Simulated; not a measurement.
**RbZr: candidate structures**

2 trial structures of RbZr are relaxed, then compared.

Program: an electronic-structure code. Level of theory: DFT PBE, scalar-relativistic, plane waves, PAW. These are calculated values, not measurements.

1 further run of the same task is left out (it didn't finish).

**1. Starting point**

Symmetry: Pm-3m, No. 221, cubic system. The conventional cell has a = 3.889 Å, b = 3.889 Å, c = 3.889 Å, α = 90.00°, β = 90.00°, γ = 90.00°. Rb (site symmetry m-3m) has 8 Zr at 3.37 Å as nearest neighbours. Around Zr (site symmetry m-3m) lie 8 Rb at 3.37 Å.

Coordinates:

```cif
data_structure
_symmetry_space_group_name_H-M 'P 1'
_symmetry_Int_Tables_number 1
_cell_length_a 3.8891
_cell_length_b 3.8891
_cell_length_c 3.8891
_cell_angle_alpha 90.000
_cell_angle_beta 90.000
_cell_angle_gamma 90.000
_cell_volume 58.82
loop_
_atom_site_label
_atom_site_type_symbol
_atom_site_fract_x
_atom_site_fract_y
_atom_site_fract_z
_atom_site_occupancy
Rb1 Rb 0.00000 0.00000 0.00000 1
Zr1 Zr 0.50000 0.50000 0.50000 1
```

This is candidate A: caesium chloride type (Pm-3m, No. 221).

**2. A first look at the start (candidate A)**

Input file input.yaml:

```yaml
crystal:
  lattice:
    - [3.8891133324, 0.0, 0.0]
    - [0.0, 3.8891133324, 0.0]
    - [0.0, 0.0, 3.8891133324]
  atoms:
    - { symbol: Rb, position: [0.0, 0.0, 0.0] }
    - { symbol: Zr, position: [0.5, 0.5, 0.5] }
basis:
  ecutwfc: 420
kpoints:
  mp_grid: { grid: [6, 6, 6] }
hamiltonian:
  xc: pbe
scf:
  occupations: { method: gaussian, width: 0.1 }
  lower_state_search: "off"
output:
  forces: true
  stress: true
  eigenvalues: true
```

Started as:

```
dft run input.yaml --threads 1 --pin off --max-ram 2560MiB --backend cpu --events-out ev --progress --plain --runs-dir out
```

What it wrote, cut to the lines that bear on the results:

```text
[...]
SCF converged after 6 iterations
Free energy (F): -7447.440090 eV
[...]
E sigma→0 (E₀):  -7447.437518 eV
Entropy (-TS):   -0.005145 eV (-2.572 meV/atom)
Fermi energy:    10.031117 eV
[...]
--- Forces (eV/Å), atoms counted from 1 ---
  atom   1  Rb    -0.00000000     0.00000000    -0.00000000
  atom   2  Zr     0.00000000    -0.00000000     0.00000000
[...]
--- Stress (GPa, compression-positive) ---
        5.664264      -0.000000       0.000000
       -0.000000       5.664264       0.000000
        0.000000      -0.000000       5.664264
  P = ⅓ Tr σ = 5.6643 GPa (56.643 kbar)
--- Band table (eV; the first three rows and the last of 20) ---
  k-point 0: bands = ["-39.7256", "-17.7053", "-17.7053", "-17.7053", "-17.4530", "-1.4417", "-1.4417", "-1.4417", "6.2043", "8.4158", "8.4158", "11.2907", "11.2907", "11.2907", "15.4475"]
[...]
```

It took 2.4 s on 1 thread of Intel Xeon Platinum 8259CL at 2.50GHz (Skylake/Cascade Lake), shared host; peak memory 0.36 GiB.

The probe gives pressure 5.7 GPa, largest force 0.00 eV/Å, gap on this mesh none (metal). With stress or forces this large, a rough relaxation on a coarse mesh goes ahead of the careful one.

**3. Rough relaxation on the coarse mesh (candidate A)**

input.yaml, as its differences from that of step 2:

```diff
@@ -11,3 +11,3 @@
 kpoints:
-  mp_grid: { grid: [6, 6, 6] }
+  mp_grid: { grid: [4, 4, 4] }
 hamiltonian:
@@ -21 +21,6 @@
   eigenvalues: true
+relax:
+  adjacent_minimum: "off"
+  f_tol: 0.04
+  max_steps: 70
+  cell: { stress_tol: 0.4 }
```

Started as:

```
dft run input.yaml --threads 1 --pin off --max-ram 2560MiB --backend cpu --events-out ev --progress --plain --runs-dir out
```

What it wrote:

```text
Warning: RAYON_NUM_THREADS=1 ignored (pool sized by the plan → 1); use --threads N
Engine: dft, x86_64-unknown-linux-gnu
Pseudopotentials: kind: paw
Pseudopotential: Rb, paw, valence charge 9, recommended cutoff 420 eV (normal), Rb.paw
Pseudopotential: Zr, paw, valence charge 12, recommended cutoff 420 eV (normal), Zr.paw
Functional definition: PBE
  parameter kappa = 0.804
  parameter beta = 0.06672455060314922
  exchange = pbe_x(kappa = kappa, mu = beta*pi^2/3)
  correlation = pbe_c(beta = beta)
Crystal: 2 atoms, lattice volume = 58.824 Å³
Basis set: ecut = 420 eV, 1189 PW (Γ), exchange–correlation on 54×54×54 points (8 copies of the dense FFT grid, shifted against one another)
Bands: 15, of which v1, the nominal top of the filled ones, is band 11 counted from 1 (10 counted from 0)
Symmetry: 48 space group operations
Space group: Pm-3m (ITA 221), of the structure as read, at distance tolerance 3.9e-5 Å
k-points: 10 of 64
Non-local potential: Rb, projectors of the file, l = 0: 3, l = 1: 2, l = 2: 2
Non-local potential: Zr, projectors of the file, l = 0: 3, l = 1: 2, l = 2: 2, l = 3: 2
PAW form: soft (Blöchl's): semilocal exchange-correlation on the pseudo side does not see the compensation charge
PAW one-centre angular grid: Rb, 110 points (default); XC on 64 Gauss nodes
PAW one-centre angular grid: Zr, 590 points (default); XC on 64 Gauss nodes
Initial density: superposition of atomic densities (neutral atoms: chi_scale 0, normalization atom), corrected by the library's trained network
Initial wavefunctions: pseudopotential atomic-orbital guess
Functional: x = pbe(κ = 0.804, μ = 0.2195149727645171), c = pbe(β = 0.06672455060314922)
SCF iter   1: F=—  HF=-7447.360674 eV  |F-HF|=—  |Δ(HF+E_count)|=         —  Δρ=5.27e-3  dr2=1.51e-2  ethr=1.77e-3  ⟨swp⟩=5.9  Hψ=819  notcnv=0
preconditioner: auto → Resta (q_TF=auto, 2.298 Å⁻¹)  ε∞=4.9  [insulator: Δε(μ)=0.366 eV  Ē_g=8.122 eV  σ=0.100 eV  W_gap=0.77  n_scr=18 (ndim 8)  ℏωp=16.1 eV  f_vac=0.000  D(μ)=4.94/eV (n_scr^D=56)  ε∞_Penn≈4.9]
SCF iter   2: F=—  HF=-7447.358740 eV  |F-HF|=—  |Δ(HF+E_count)|=   1.93e-3  Δρ=3.06e-3  dr2=5.11e-3  ethr=7.19e-5  ⟨swp⟩=1.6  Hψ=254  notcnv=0
SCF iter   3: F=—  HF=-7447.358191 eV  |F-HF|=—  |Δ(HF+E_count)|=   5.50e-4  Δρ=4.24e-4  dr2=9.71e-5  ethr=2.43e-5  ⟨swp⟩=2.1  Hψ=212  notcnv=0
SCF iter   4: F=—  HF=-7447.358202 eV  |F-HF|=—  |Δ(HF+E_count)|=   1.15e-5  Δρ=8.36e-5  dr2=3.24e-6  ethr=4.63e-7  ⟨swp⟩=2.4  Hψ=253  notcnv=0
SCF iter   5: F=—  HF=-7447.358203 eV  |F-HF|=—  |Δ(HF+E_count)|=   7.73e-7  Δρ=2.35e-5  dr2=1.66e-7  ethr=1.54e-8  ⟨swp⟩=2.4  Hψ=236  notcnv=0
SCF iter   6: F=-7447.358203 eV  HF=-7447.358203 eV  |F-HF|=2.66e-10  |Δ(HF+E_count)|=   1.00e-7  Δρ=3.34e-6  dr2=7.05e-9  ethr=4.76e-10  ⟨swp⟩=6.4  Hψ=730  notcnv=0
SCF 1 converged in 6 iterations: F = -7447.358203 eV  dr2 = 7.05e-9
relax step   1: F+E_penalty+E_count = -7447.35820305 eV  Δ(F+E_penalty+E_count) = +0.000e0 eV  max|allowed force component| = 4.750e-30 eV/Å  Δτ_max = 0.0000 Å  P = +5.488 GPa  Ω = 58.824 Å³  (6 SCF iters, dr2 threshold 1.00e-7 eV, accepted)
Crystal: 2 atoms, lattice volume = 66.945 Å³
Basis set: ecut = 420 eV, 1357 PW (Γ), exchange–correlation on 54×54×54 points (8 copies of the dense FFT grid, shifted against one another)
Initial density: handed on by an earlier stage of this run
Initial wavefunctions: those handed on with the density
iter 1 solved again at ethr=1.67e-4 eV; its pass at ethr=3.10e-3 eV (dr2=3.50e-2 eV) is discarded
SCF iter   1: F=—  HF=-7447.543044 eV  |F-HF|=—  |Δ(HF+E_count)|=         —  Δρ=4.79e-3  dr2=3.57e-2  ethr=1.67e-4  ⟨swp⟩=1.0  Hψ=951  notcnv=0
preconditioner: auto → Resta (q_TF=auto, 2.249 Å⁻¹)  ε∞=4.6  [insulator: Δε(μ)=0.167 eV  Ē_g=7.989 eV  σ=0.100 eV  W_gap=0.63  n_scr=18 (ndim 8)  ℏωp=15.1 eV  f_vac=0.000  D(μ)=5.00/eV (n_scr^D=56)  ε∞_Penn≈4.6]
SCF iter   2: F=—  HF=-7447.532926 eV  |F-HF|=—  |Δ(HF+E_count)|=   1.01e-2  Δρ=2.45e-3  dr2=9.10e-3  ethr=1.67e-4  ⟨swp⟩=1.9  Hψ=165  notcnv=0
SCF iter   3: F=—  HF=-7447.529458 eV  |F-HF|=—  |Δ(HF+E_count)|=   3.47e-3  Δρ=7.20e-4  dr2=4.57e-4  ethr=4.33e-5  ⟨swp⟩=2.0  Hψ=202  notcnv=0
SCF iter   4: F=—  HF=-7447.529379 eV  |F-HF|=—  |Δ(HF+E_count)|=   7.94e-5  Δρ=1.92e-4  dr2=3.14e-5  ethr=2.18e-6  ⟨swp⟩=1.9  Hψ=173  notcnv=0
SCF iter   5: F=—  HF=-7447.529315 eV  |F-HF|=—  |Δ(HF+E_count)|=   6.39e-5  Δρ=3.66e-5  dr2=4.84e-7  ethr=1.49e-7  ⟨swp⟩=2.9  Hψ=250  notcnv=0
SCF iter   6: F=-7447.529315 eV  HF=-7447.529315 eV  |F-HF|=1.38e-9  |Δ(HF+E_count)|=   4.35e-7  Δρ=4.64e-6  dr2=1.45e-8  ethr=9.52e-10  ⟨swp⟩=6.4  Hψ=727  notcnv=0
SCF 2 converged in 6 iterations: F = -7447.529315 eV  dr2 = 1.45e-8
relax step   2: F+E_penalty+E_count = -7447.52931515 eV  Δ(F+E_penalty+E_count) = -1.711e-1 eV  max|allowed force component| = 1.249e-29 eV/Å  Δτ_max = 0.0000 Å  P = +1.661 GPa  Ω = 66.945 Å³  energy of the carried Pulay correction = -3.822e-4 eV  (6 SCF iters, dr2 threshold 2.00e-7 eV, accepted)
Crystal: 2 atoms, lattice volume = 71.204 Å³
iter 1 solved again at ethr=2.24e-5 eV; its pass at ethr=3.10e-3 eV (dr2=4.70e-3 eV) is discarded
SCF iter   1: F=—  HF=-7447.557623 eV  |F-HF|=—  |Δ(HF+E_count)|=         —  Δρ=1.84e-3  dr2=4.73e-3  ethr=2.24e-5  ⟨swp⟩=1.0  Hψ=953  notcnv=0
preconditioner: auto → Kerker (q_TF=auto, 2.226 Å⁻¹)  [metal: Δε(μ)=0.102 eV  Ē_g=7.750 eV  σ=0.100 eV  W_gap=0.47  n_scr=18 (ndim 8)  ℏωp=14.6 eV  f_vac=0.000  D(μ)=5.88/eV (n_scr^D=80)]
SCF iter   2: F=—  HF=-7447.556668 eV  |F-HF|=—  |Δ(HF+E_count)|=   9.56e-4  Δρ=1.13e-3  dr2=2.08e-3  ethr=2.24e-5  ⟨swp⟩=1.0  Hψ=150  notcnv=0
SCF iter   3: F=—  HF=-7447.555915 eV  |F-HF|=—  |Δ(HF+E_count)|=   7.53e-4  Δρ=3.34e-4  dr2=9.82e-5  ethr=9.89e-6  ⟨swp⟩=2.0  Hψ=203  notcnv=0
SCF iter   4: F=—  HF=-7447.555814 eV  |F-HF|=—  |Δ(HF+E_count)|=   1.01e-4  Δρ=4.97e-5  dr2=1.36e-6  ethr=4.67e-7  ⟨swp⟩=2.1  Hψ=182  notcnv=0
SCF iter   5: F=-7447.555815 eV  HF=-7447.555815 eV  |F-HF|=5.87e-8  |Δ(HF+E_count)|=   1.18e-6  Δρ=1.19e-5  dr2=6.27e-8  ethr=9.52e-10  ⟨swp⟩=7.0  Hψ=786  notcnv=0
SCF 3 converged in 5 iterations: F = -7447.555815 eV  dr2 = 6.27e-8
relax step   3: F+E_penalty+E_count = -7447.55581491 eV  Δ(F+E_penalty+E_count) = -2.650e-2 eV  max|allowed force component| = 1.676e-30 eV/Å  Δτ_max = 0.0000 Å  P = +0.409 GPa  Ω = 71.204 Å³  energy of the carried Pulay correction = -5.637e-4 eV  (5 SCF iters, dr2 threshold 2.00e-7 eV, accepted)
Crystal: 2 atoms, lattice volume = 72.715 Å³
Basis set: ecut = 420 eV, 1365 PW (Γ), exchange–correlation on 54×54×54 points (8 copies of the dense FFT grid, shifted against one another)
iter 1 solved again at ethr=1.99e-6 eV; its pass at ethr=3.10e-3 eV (dr2=4.18e-4 eV) is discarded
SCF iter   1: F=—  HF=-7447.558103 eV  |F-HF|=—  |Δ(HF+E_count)|=         —  Δρ=5.70e-4  dr2=4.26e-4  ethr=1.99e-6  ⟨swp⟩=1.1  Hψ=932  notcnv=0
preconditioner: auto → Kerker (q_TF=auto, 2.218 Å⁻¹)  [metal: Δε(μ)=0.082 eV  Ē_g=7.668 eV  σ=0.100 eV  W_gap=0.40  n_scr=18 (ndim 8)  ℏωp=14.4 eV  f_vac=0.000  D(μ)=6.24/eV (n_scr^D=80)]
SCF iter   2: F=—  HF=-7447.558024 eV  |F-HF|=—  |Δ(HF+E_count)|=   7.88e-5  Δρ=3.55e-4  dr2=1.94e-4  ethr=1.99e-6  ⟨swp⟩=1.0  Hψ=150  notcnv=0
SCF iter   3: F=—  HF=-7447.557859 eV  |F-HF|=—  |Δ(HF+E_count)|=   1.65e-4  Δρ=1.04e-4  dr2=8.96e-6  ethr=9.22e-7  ⟨swp⟩=2.0  Hψ=203  notcnv=0
SCF iter   4: F=-7447.557858 eV  HF=-7447.557858 eV  |F-HF|=4.20e-8  |Δ(HF+E_count)|=   9.53e-7  Δρ=1.61e-5  dr2=1.92e-7  ethr=9.52e-10  ⟨swp⟩=4.1  Hψ=722  notcnv=0
SCF 4 converged in 4 iterations: F = -7447.557858 eV  dr2 = 1.92e-7
relax step   4: F+E_penalty+E_count = -7447.55785830 eV  Δ(F+E_penalty+E_count) = -2.043e-3 eV  max|allowed force component| = 2.104e-30 eV/Å  Δτ_max = 0.0000 Å  P = +0.044 GPa  Ω = 72.715 Å³  energy of the carried Pulay correction = -6.253e-4 eV  (4 SCF iters, dr2 threshold 2.00e-7 eV, accepted)
Basis set: ecut = 420 eV, 1365 PW (Γ), exchange–correlation on 60×60×60 points (8 copies of the dense FFT grid, shifted against one another)
Initial wavefunctions: pseudopotential atomic-orbital guess (no wavefunctions were taken with the density)
iter 1 solved again at ethr=6.11e-8 eV; its pass at ethr=3.10e-3 eV (dr2=1.28e-5 eV) is discarded
SCF iter   1: F=—  HF=-7447.558679 eV  |F-HF|=—  |Δ(HF+E_count)|=         —  Δρ=1.82e-4  dr2=2.95e-6  ethr=6.11e-8  ⟨swp⟩=3.3  Hψ=1360  notcnv=0
preconditioner: auto → Kerker (q_TF=auto, 2.218 Å⁻¹)  [metal: Δε(μ)=0.083 eV  Ē_g=7.652 eV  σ=0.100 eV  W_gap=0.41  n_scr=18 (ndim 8)  ℏωp=14.4 eV  f_vac=0.000  D(μ)=6.25/eV (n_scr^D=80)]
SCF iter   2: F=—  HF=-7447.558697 eV  |F-HF|=—  |Δ(HF+E_count)|=   1.79e-5  Δρ=9.59e-5  dr2=8.49e-7  ethr=1.40e-8  ⟨swp⟩=1.5  Hψ=203  notcnv=0
SCF iter   3: F=—  HF=-7447.558707 eV  |F-HF|=—  |Δ(HF+E_count)|=   1.00e-5  Δρ=3.75e-6  dr2=1.64e-8  ethr=4.05e-9  ⟨swp⟩=2.9  Hψ=258  notcnv=0
SCF iter   4: F=—  HF=-7447.558707 eV  |F-HF|=—  |Δ(HF+E_count)|=  1.58e-10  Δρ=1.25e-6  dr2=1.89e-9  ethr=6.10e-12  ⟨swp⟩=5.6  Hψ=629  notcnv=0
SCF iter   5: F=-7447.558707 eV  HF=-7447.558707 eV  |F-HF|=1.36e-11  |Δ(HF+E_count)|=  1.66e-10  Δρ=2.30e-7  dr2=3.09e-11  ethr=6.10e-12  ⟨swp⟩=4.0  Hψ=461  notcnv=0
SCF 5 converged in 5 iterations: F = -7447.558707 eV  dr2 = 3.09e-11
relax step   5: F+E_penalty+E_count = -7447.55870652 eV  Δ(F+E_penalty+E_count) = -8.482e-4 eV  max|allowed force component| = 3.418e-30 eV/Å  Δτ_max = 0.0000 Å  P = +0.051 GPa  Ω = 72.715 Å³  stress off target by 5.06e-2 GPa  SCF on the basis re-selected at this cell (its energy is not comparable with the rows above)  (5 SCF iters)
basis re-selected at this cell: Δ(F+E_penalty+E_count) = -8.482e-4 eV, ΔP = +0.006 GPa vs the last step (what re-selecting the basis moved, of the pressure what is left beyond the Pulay correction that the steps carried, after the strain that the cell walked since its last selection, with what the two solves' SCF thresholds leave and, on support functions, any second-order correction that the steps lacked; it is no measure of the basis error at this ecutwfc). The dense FFT grid was sized anew with the basis: this SCF ran on 30×30×30 points, the steps before it on 27×27×27, so part of this shift can come from that change (see relax.cell in the input reference). This SCF's stress stands 5.06e-2 GPa from its target on what of the cell is left free (relax.cell.stress_tol is 4.00e-1 GPa) and its largest allowed force component is 3.42e-30 eV/Å (relax.f_tol is 4.00e-2 eV/Å): within both
SCF converged after 5 iterations
Free energy (F): -7447.558707 eV
Harris-Foulkes:  -7447.558707 eV  (|F-HF|=1.36e-11)
Internal energy: -7447.527461 eV  (E = F + TS)
E sigma→0 (E₀):  -7447.543084 eV
Entropy (-TS):   -0.031246 eV (-15.623 meV/atom)
Fermi energy:    7.450609 eV
--- Per-component energies (eV) ---
  E_band       = -237.296179
  E_kinetic    = 520.181506
  E_local      = -1353.161240  (includes V_loc(G=0)·N_el)
  E_nonlocal   = 256.589391
  E_hartree    = 390.058470
  E_xc         = -288.699092
  E_vxc        = -323.170692  (∫ρ·V_xc dr)
  E_paw        = -5572.494056  (= ΣΔE_a)
  E_vpaw       = -117.852218  (= ΣTr[D̂ρ^β])
  E_aug_tail   = 0.000024  (compensation charges beyond the density's cutoff)
  E_ewald      = -1400.002463
  E_smearing   = -0.031246  (= −TS)
  E_closure    = 0.000000  (closes the sum)
  Σ components = -7447.558707   (vs F -7447.558707, Δ=0.00e0)
--- Forces (eV/Å), atoms counted from 1 ---
  atom   1  Rb     0.00000000    -0.00000000     0.00000000
  atom   2  Zr    -0.00000000     0.00000000     0.00000000
  max |Σ_I F_I| component: 4.73e-30 eV/Å
--- Stress (GPa, compression-positive) ---
        0.050584      -0.000000       0.000000
        0.000000       0.050584       0.000000
       -0.000000       0.000000       0.050584
  P = ⅓ Tr σ = 0.0506 GPa (0.506 kbar)
--- Band table (eV; the first three rows and the last of 10) ---
  k-point 0: bands = ["-42.4848", "-20.4450", "-20.4450", "-20.4450", "-19.6941", "-3.7587", "-3.7587", "-3.7587", "3.9895", "6.4834", "6.4834", "8.6068", "8.6068", "8.6068", "12.5831"]
  k-point 1: bands = ["-42.4842", "-20.4696", "-20.4437", "-20.4437", "-19.6734", "-3.9812", "-3.7490", "-3.7490", "4.7933", "6.7285", "6.8971", "8.4394", "8.4394", "8.7033", "11.1159"]
  k-point 2: bands = ["-42.4836", "-20.4933", "-20.4423", "-20.4423", "-19.6536", "-4.1861", "-3.7393", "-3.7393", "6.2010", "6.9329", "7.0359", "8.2958", "8.2958", "8.8067", "9.5456"]
  k-point 9: bands = ["-42.4813", "-20.4696", "-20.4696", "-20.4696", "-19.6376", "-4.0561", "-4.0561", "-4.0561", "7.6706", "7.6706", "7.6706", "8.5864", "8.5864", "8.5864", "9.3618"]
--- Relaxed structure (4 steps of the walk, 4 accepted, 1 SCFs on fresh bases) ---
  F+E_penalty+E_count = -7447.55870652 eV   max|allowed force component| = 3.418e-30 eV/Å   (the final SCF, on the basis selected at the relaxed cell)
  cell:  # Å, volume = 72.7146 Å³
    - [4.173884708554044, 1.861732279574328e-33, 3.2098832406453926e-33]
    - [2.3753135980775907e-33, 4.173884708554044, 3.5308715647099323e-34]
    - [6.4197664812907865e-34, 3.5308715647099323e-34, 4.173884708554044]
  atoms:
    - { symbol: Rb, position: [-1.2010436523330157e-46, 2.0633772831429854e-36, -2.251956848124405e-47] }
    - { symbol: Zr, position: [0.5, 0.5, 0.5] }
```

Wall time 5.8 s (1 thread of Intel Xeon Platinum 8259CL at 2.50GHz (Skylake/Cascade Lake), shared host); peak memory 0.37 GiB.

Relaxation path:

```csv
step,E - E(step 1) (eV/cell),largest force component (eV/Å),pressure (GPa),volume (Å³)
1,0.0000,0.0000,5.49,58.82
2,-0.1711,0.0000,1.66,66.94
3,-0.1976,0.0000,0.41,71.20
4,-0.1997,0.0000,0.04,72.71
5,-0.2005,0.0000,0.05,72.71
```

Step 1 is the start. Step 5 repeats the geometry before it on a plane-wave basis chosen anew for that cell, so its energy need not be comparable with the rows above.

|  | before | after | change |
| --- | --- | --- | --- |
| a (Å) | 3.889 | 4.174 | +7.3 % |
| b (Å) | 3.889 | 4.174 | +7.3 % |
| c (Å) | 3.889 | 4.174 | +7.3 % |
| volume (Å³/atom) | 29.41 | 36.36 | +23.6 % |
| shortest distance (Å) | 3.368 | 3.615 | +7.3 % |
| space group (0.01 Å) | Pm-3m | Pm-3m | same |

Forces and stress were held to the start's 48 operations: a distortion of lower symmetry was not tested.

(Continued in part 2 of 4.)
